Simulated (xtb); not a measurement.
**GFN2-xTB run of C8H18 (2,2,4-trimethylpentane)**

Aim: a geometry optimisation of C8H18 (2,2,4-trimethylpentane). 

Program for the calculation: xtb 6.7.1.

2 further runs of the same task are left out: 2 set aside as unsound or not needed.

## 1. The structure to begin with

C8H18 has 26 atoms, charge 0, and is taken as a singlet. As SMILES, `CC(C)CC(C)(C)C`. All atoms were displaced at random from a relaxed shape. The run starts from this shape.

Some bond lengths: C1–C2 1.566 Å, C2–C3 1.513 Å, C2–C4 1.505 Å, C4–C5 1.555 Å, C5–C6 1.509 Å, C5–C7 1.562 Å, C5–C8 1.500 Å, C1–H9 1.118 Å, C1–H10 0.949 Å, C1–H11 1.108 Å, C2–H12 1.152 Å, C3–H13 1.122 Å, C3–H14 1.135 Å, C3–H15 1.107 Å, C4–H16 1.028 Å, C4–H17 1.165 Å. Some angles: C1–C2–C3 110.7°, C1–C2–C4 121.4°, C3–C2–C4 117.4°, C2–C4–C5 116.3°, C4–C5–C6 108.9°, C4–C5–C7 104.0°, C4–C5–C8 117.2°, C6–C5–C7 103.0°, C6–C5–C8 115.4°, C7–C5–C8 106.7°.

## 2. A geometry optimisation at GFN2-xTB

The input, detailed.inp:

```
$opt
   hessian=lindh-d2
$end
```

The input, coord:

```
$coord
      3.435484300047      1.745936863803     -2.386402841961  c
      0.478044017747      1.803554613343     -2.302574591073  c
     -0.625348169161      0.384521471839     -4.526971212370  c
     -0.935792376915      1.674902058778      0.162100706970  c
     -0.589670139928     -0.783612732099      1.732330835706  c
      1.770767865081     -0.542559267641      3.314466239026  c
     -2.750647552483     -0.659552212017      3.739786897896  c
     -0.889286216988     -3.247380961602      0.362789621406  c
      4.209742887829      2.903469704181     -0.798352595871  h
      4.075345565845      2.287985905391     -3.972242108486  h
      3.856288513479     -0.248026553857     -1.907621831026  h
     -0.006292787995      3.843759629273     -2.887350340338  h
     -2.725136249800      0.681359651495     -4.568526289850  h
     -0.139801938700     -1.700791306686     -4.395691938492  h
      0.198761393788      0.949152740616     -6.364125156208  h
     -0.623401751253      3.262120825374      1.238054070549  h
     -3.088152638341      1.673862709410     -0.301033371653  h
      3.372140680350     -0.822541090266      1.965220683305  h
      1.991091033951     -2.161317563257      4.628203840866  h
      2.083989970237      1.254211228914      4.204205990284  h
     -4.777681177324     -0.628239450132      2.944079918599  h
     -2.601699339340     -2.212207887793      5.169232430346  h
     -2.772568375528      1.218438713375      4.721688592251  h
      0.818629357188     -3.349293891503     -0.964516214009  h
     -0.915912458084     -4.621117367899      1.678738202811  h
     -2.512976697789     -3.556596847374     -0.609247702579  h
$end
```

Command:

```bash
$ xtb coord -I detailed.inp --gfn 2 -u 0 --opt normal -P 1 > out.txt
```

The program printed:

```text
* xtb version 6.7.1
   ID    Z sym.   atoms
    1    6 c      1-8
    2    1 h      9-26

           -------------------------------------------------
          |                Calculation Setup                |
           -------------------------------------------------

          program call               : xtb coord -I detailed.inp --gfn 2 -u 0 --opt normal -P 1
          coordinate file            : coord
          omp threads                :                     1

           -------------------------------------------------
          |                 G F N 2 - x T B                 |
           -------------------------------------------------

      * Hamiltonian:
        H0-scaling (s, p, d)           1.850000    2.230000    2.230000
        zeta-weighting                 0.500000
      * Dispersion:
        s8                             2.700000
        a1                             0.520000
        a2                             5.000000
        s9                             5.000000
      * Repulsion:
        kExp                           1.500000    1.000000
        rExp                           1.000000
      * Coulomb:
        alpha                          2.000000
        third order                    shell-resolved
        anisotropic                    true
        a3                             3.000000
        a5                             4.000000
        cn-shift                       1.200000
        cn-exp                         4.000000
        max-rad                        5.000000

          ...................................................
          :                      SETUP                      :
          :.................................................:
          :  # basis functions                  50          :
          :  # atomic orbitals                  50          :
          :  # shells                           34          :
          :  # electrons                        50          :
          :  max. iterations                   250          :
          :  Hamiltonian                  GFN2-xTB          :
          :  restarted?                      false          :
          :  GBSA solvation                  false          :
          :  PC potential                    false          :
          :  electronic temp.          300.0000000     K    :
          :  accuracy                    1.0000000          :
          :  -> integral cutoff          0.2500000E+02      :
          :  -> integral neglect         0.1000000E-07      :
          :  -> SCF convergence          0.1000000E-05 Eh   :
          :  -> wf. convergence          0.1000000E-03 e    :
          :  Broyden damping             0.4000000          :
          :  net charge                          0          :
          :  unpaired electrons                  0          :
          ...................................................

 iter      E             dE          RMSdq      gap      omega  full diag
   1    -26.6069126 -0.266069E+02  0.243E+00   11.24       0.0  T
   2    -26.6718737 -0.649612E-01  0.136E+00   11.18       1.0  T
   3    -26.6732840 -0.141028E-02  0.691E-01   11.11       1.0  T
[... 5 lines of this table left out ...]
   9    -26.6737954 -0.192578E-08  0.185E-04   11.07     105.9  T

   *** convergence criteria satisfied after 9 iterations ***

         #    Occupation            Energy/Eh            Energy/eV
      -------------------------------------------------------------
         1        2.0000           -0.6276178             -17.0783
       ...           ...                  ...                  ...
        19        2.0000           -0.4422580             -12.0345
        20        2.0000           -0.4390369             -11.9468
        21        2.0000           -0.4299139             -11.6986
[... 8 lines of this table left out ...]
        30                          0.0834554               2.2709
       ...                                ...                  ...
        50                          0.5334308              14.5154
      -------------------------------------------------------------
                  HL-Gap            0.4069532 Eh           11.0738 eV
             Fermi-level           -0.1848392 Eh           -5.0297 eV

 SCC (total)                   0 d,  0 h,  0 min,  0.009 sec
 SCC setup                      ...        0 min,  0.000 sec (  0.910%)
 Dispersion                     ...        0 min,  0.000 sec (  1.040%)
 classical contributions        ...        0 min,  0.000 sec (  0.385%)
 integral evaluation            ...        0 min,  0.001 sec ( 15.510%)
 iterations                     ...        0 min,  0.004 sec ( 38.197%)
 molecular gradient             ...        0 min,  0.004 sec ( 43.109%)
 printout                       ...        0 min,  0.000 sec (  0.783%)

[... 3 lines left out ...]
         :: total energy             -26.256845352818 Eh    ::
[... 39 lines left out ...]
          :   energy convergence         0.5000000E-05 Eh   :
          :   grad. convergence          0.1000000E-02 Eh/α :
[... 26 lines left out ...]
 * total energy  :   -26.2568454 Eh     change       -0.5581313E-10 Eh
[... 18 lines left out ...]
 * total energy  :   -26.3111288 Eh     change       -0.5428345E-01 Eh
[... 18 lines left out ...]
 * total energy  :   -26.3187619 Eh     change       -0.7633116E-02 Eh
[... 17 lines left out ...]
 * total energy  :   -26.3193079 Eh     change       -0.5459576E-03 Eh
[... 16 lines left out ...]
 * total energy  :   -26.3193984 Eh     change       -0.9048836E-04 Eh
[... 15 lines left out ...]
 * total energy  :   -26.3194261 Eh     change       -0.2769701E-04 Eh
[... 16 lines left out ...]
 * total energy  :   -26.3194478 Eh     change       -0.2175163E-04 Eh
[... 15 lines left out ...]
 * total energy  :   -26.3194587 Eh     change       -0.1085473E-04 Eh
[... 15 lines left out ...]
 * total energy  :   -26.3194652 Eh     change       -0.6569292E-05 Eh
[... 15 lines left out ...]
 * total energy  :   -26.3194672 Eh     change       -0.2004116E-05 Eh
[... 4 lines left out ...]
   *** GEOMETRY OPTIMIZATION CONVERGED AFTER 10 ITERATIONS ***
[... 2 lines left out ...]
 total energy gain   :        -0.0626219 Eh      -39.2958 kcal/mol
[... 15 lines left out ...]
 final structure:
[... 35 lines left out ...]
          |                Final Singlepoint                |
[... 18 lines left out ...]
          :  -> SCF convergence          0.1000000E-05 Eh   :
          :  -> wf. convergence          0.1000000E-03 e    :
[... 10 lines left out ...]
   *** convergence criteria satisfied after 3 iterations ***
[... 28 lines left out ...]
         :: total energy             -26.319467246464 Eh    ::
[... 13 lines left out ...]
           -------------------------------------------------
          |                Property Printout                |
           -------------------------------------------------

    * Orbital Energies and Occupations

         #    Occupation            Energy/Eh            Energy/eV
      -------------------------------------------------------------
         1        2.0000           -0.6252659             -17.0144
       ...           ...                  ...                  ...
        13        2.0000           -0.4810447             -13.0899
        14        2.0000           -0.4759466             -12.9512
        15        2.0000           -0.4632987             -12.6070
[... 20 lines of this table left out ...]
        36                          0.1894919               5.1563
       ...                                ...                  ...
        50                          0.3291982               8.9579
      -------------------------------------------------------------
                  HL-Gap            0.4515705 Eh           12.2879 eV
             Fermi-level           -0.1758034 Eh           -4.7839 eV

     #   Z          covCN         q      C6AA      α(0)
     1   6 c        3.754    -0.102    22.508     6.765
     2   6 c        3.847    -0.007    20.668     6.467
     3   6 c        3.754    -0.106    22.591     6.777
[... 22 lines of this table left out ...]
    26   1 h        0.925     0.036     2.508     2.476

 Mol. C6AA /au·bohr⁶  :       4373.206160
 Mol. C8AA /au·bohr⁸  :      90637.739852
 Mol. α(0) /au        :         98.359245

Wiberg/Mayer (AO) data.
largest (>0.10) Wiberg bond orders for each atom

 ---------------------------------------------------------------------------
     #   Z sym  total        # sym  WBO       # sym  WBO       # sym  WBO
 ---------------------------------------------------------------------------
     1   6 c    3.997 --     2 c    1.010    10 h    0.986     9 h    0.986
                            11 h    0.982
     2   6 c    3.995 --     1 c    1.010     3 c    1.009     4 c    0.993
                            12 h    0.969
     3   6 c    3.997 --     2 c    1.009    15 h    0.987    13 h    0.986
                            14 h    0.983
     4   6 c    3.994 --     2 c    0.993     5 c    0.984    16 h    0.976
                            17 h    0.974
     5   6 c    3.991 --     8 c    1.000     6 c    0.999     7 c    0.995
                             4 c    0.984
     6   6 c    3.996 --     5 c    0.999    20 h    0.986    19 h    0.985
                            18 h    0.981
     7   6 c    3.996 --     5 c    0.995    23 h    0.987    21 h    0.986
                            22 h    0.985
     8   6 c    3.997 --     5 c    1.000    26 h    0.985    25 h    0.985
                            24 h    0.981
     9   1 h    0.999 --     1 c    0.986
    10   1 h    0.999 --     1 c    0.986
    11   1 h    0.999 --     1 c    0.982
[... 14 lines of this table left out ...]
    26   1 h    0.999 --     8 c    0.985
 ---------------------------------------------------------------------------

Topologies differ in total number of bonds
Writing topology from bond orders to xtbtopo.mol

molecular dipole:
                 x           y           z       tot (Debye)
 q only:        0.018      -0.018      -0.014
   full:        0.003      -0.000      -0.004       0.013
molecular quadrupole (traceless):
                xx          xy          yy          xz          yz          zz
 q only:        0.185      -0.012       0.088       0.045       0.165      -0.273
  q+dip:       -0.281      -0.133       0.667       0.036      -0.275      -0.387
   full:       -0.115      -0.062       0.343      -0.017      -0.141      -0.228

           -------------------------------------------------
          |                Geometry Summary                 |
           -------------------------------------------------

      molecular mass/u    :      114.2288207
   center of mass at/Å    :       -0.0144418       0.0222681       0.0047358
  moments of inertia/u·Å² :        0.1784878E+03   0.3753062E+03   0.4155870E+03
rotational constants/cm⁻¹ :        0.9444699E-01   0.4491701E-01   0.4056343E-01

 * 23 selected distances

     #   Z          #   Z                                           value/Å
     1   6 c        2   6 c                                       1.5261129
     2   6 c        3   6 c                                       1.5293671
     5   6 c        6   6 c                                       1.5318711
     5   6 c        7   6 c                                       1.5366817 (max)
     5   6 c        8   6 c                                       1.5283928
     1   6 c        9   1 h                                       1.0871173
     1   6 c       10   1 h                                       1.0883253
     1   6 c       11   1 h                                       1.0864640
     2   6 c       12   1 h                                       1.0988600
     3   6 c       13   1 h                                       1.0878705
     3   6 c       14   1 h                                       1.0847819
     3   6 c       15   1 h                                       1.0886683
     4   6 c       16   1 h                                       1.0942004
     4   6 c       17   1 h                                       1.0937790
     6   6 c       18   1 h                                       1.0843155 (min)
     6   6 c       19   1 h                                       1.0885548
     6   6 c       20   1 h                                       1.0880655
     7   6 c       21   1 h                                       1.0881715
     7   6 c       22   1 h                                       1.0879451
     7   6 c       23   1 h                                       1.0880006
     8   6 c       24   1 h                                       1.0860980
     8   6 c       25   1 h                                       1.0889306
     8   6 c       26   1 h                                       1.0872671

 * 2 distinct bonds (by element types)

   Z      Z             #   av. dist./Å        max./Å        min./Å
   1 H    6 C          18     1.0887453     1.0988600     1.0843155
   6 C    6 C           5     1.5304851     1.5366817     1.5261129

optimized geometry written to: xtbopt.coord

           -------------------------------------------------
          | TOTAL ENERGY              -26.319467246464 Eh   |
          | GRADIENT NORM               0.000637876869 Eh/α |
          | HOMO-LUMO GAP              12.287857748275 eV   |
           -------------------------------------------------

------------------------------------------------------------------------
------------------------------------------------------------------------
 total:
 * wall-time:     0 d,  0 h,  0 min,  0.112 sec
 *  cpu-time:     0 d,  0 h,  0 min,  0.112 sec
 * ratio c/w:     1.000 speedup
 SCF:
 * wall-time:     0 d,  0 h,  0 min,  0.009 sec
 *  cpu-time:     0 d,  0 h,  0 min,  0.009 sec
 * ratio c/w:     1.000 speedup
 ANC optimizer:
 * wall-time:     0 d,  0 h,  0 min,  0.097 sec
 *  cpu-time:     0 d,  0 h,  0 min,  0.097 sec
 * ratio c/w:     1.000 speedup
```

Standard error:

```text
normal termination of xtb
```

It took 0.13 s on 1 thread of Intel Xeon 6975P-C (Granite Rapids), shared host.

Step by step:

| step | energy from the first frame kept (eV) |
| --- | --- |
| 0 | 0.0000 |
| 1 | -1.4771 |
| 2 | -1.6848 |
| 3 | -1.6997 |
| 4 | -1.7022 |
| 5 | -1.7029 |
| 6 | -1.7035 |
| 7 | -1.7038 |
| 8 | -1.7040 |
| 9 | -1.7040 |

After the run. Some bond lengths: C1–C2 1.526 Å, C2–C3 1.529 Å, C2–C4 1.543 Å, C4–C5 1.545 Å, C5–C6 1.532 Å, C5–C7 1.537 Å, C5–C8 1.528 Å, C1–H9 1.087 Å, C1–H10 1.088 Å, C1–H11 1.086 Å, C2–H12 1.099 Å, C3–H13 1.088 Å, C3–H14 1.085 Å, C3–H15 1.089 Å, C4–H16 1.094 Å, C4–H17 1.094 Å. Some angles: C1–C2–C3 110.2°, C1–C2–C4 115.0°, C3–C2–C4 113.7°, C2–C4–C5 123.1°, C4–C5–C6 112.0°, C4–C5–C7 106.3°, C4–C5–C8 113.4°, C6–C5–C7 107.5°, C6–C5–C8 109.3°, C7–C5–C8 108.0°.

## 3. Outcome

Level: GFN2-xTB.

```
                      quantity          value
       total energy at the end   -26.31947 Eh
                 dipole moment         0.01 D
                   HOMO energy      -10.93 eV
                   LUMO energy        1.36 eV
                 HOMO–LUMO gap       12.29 eV
             dispersion energy  -49.49 kJ/mol
mean polarisability (D4 model)     98.4 bohr³
```

What this shows: At the final geometry: Some bond lengths: C1–C2 1.526 Å, C2–C3 1.529 Å, C2–C4 1.543 Å, C4–C5 1.545 Å, C5–C6 1.532 Å, C5–C7 1.537 Å, C5–C8 1.528 Å, C1–H9 1.087 Å, C1–H10 1.088 Å, C1–H11 1.086 Å, C2–H12 1.099 Å, C3–H13 1.088 Å, C3–H14 1.085 Å, C3–H15 1.089 Å, C4–H16 1.094 Å, C4–H17 1.094 Å. Some angles: C1–C2–C3 110.2°, C1–C2–C4 115.0°, C3–C2–C4 113.7°, C2–C4–C5 123.1°, C4–C5–C6 112.0°, C4–C5–C7 106.3°, C4–C5–C8 113.4°, C6–C5–C7 107.5°, C6–C5–C8 109.3°, C7–C5–C8 108.0°. The optimisation took 10 steps and changed the energy by -1.704 eV. Mulliken charges run from -0.11 on C6 to +0.04 on H18.
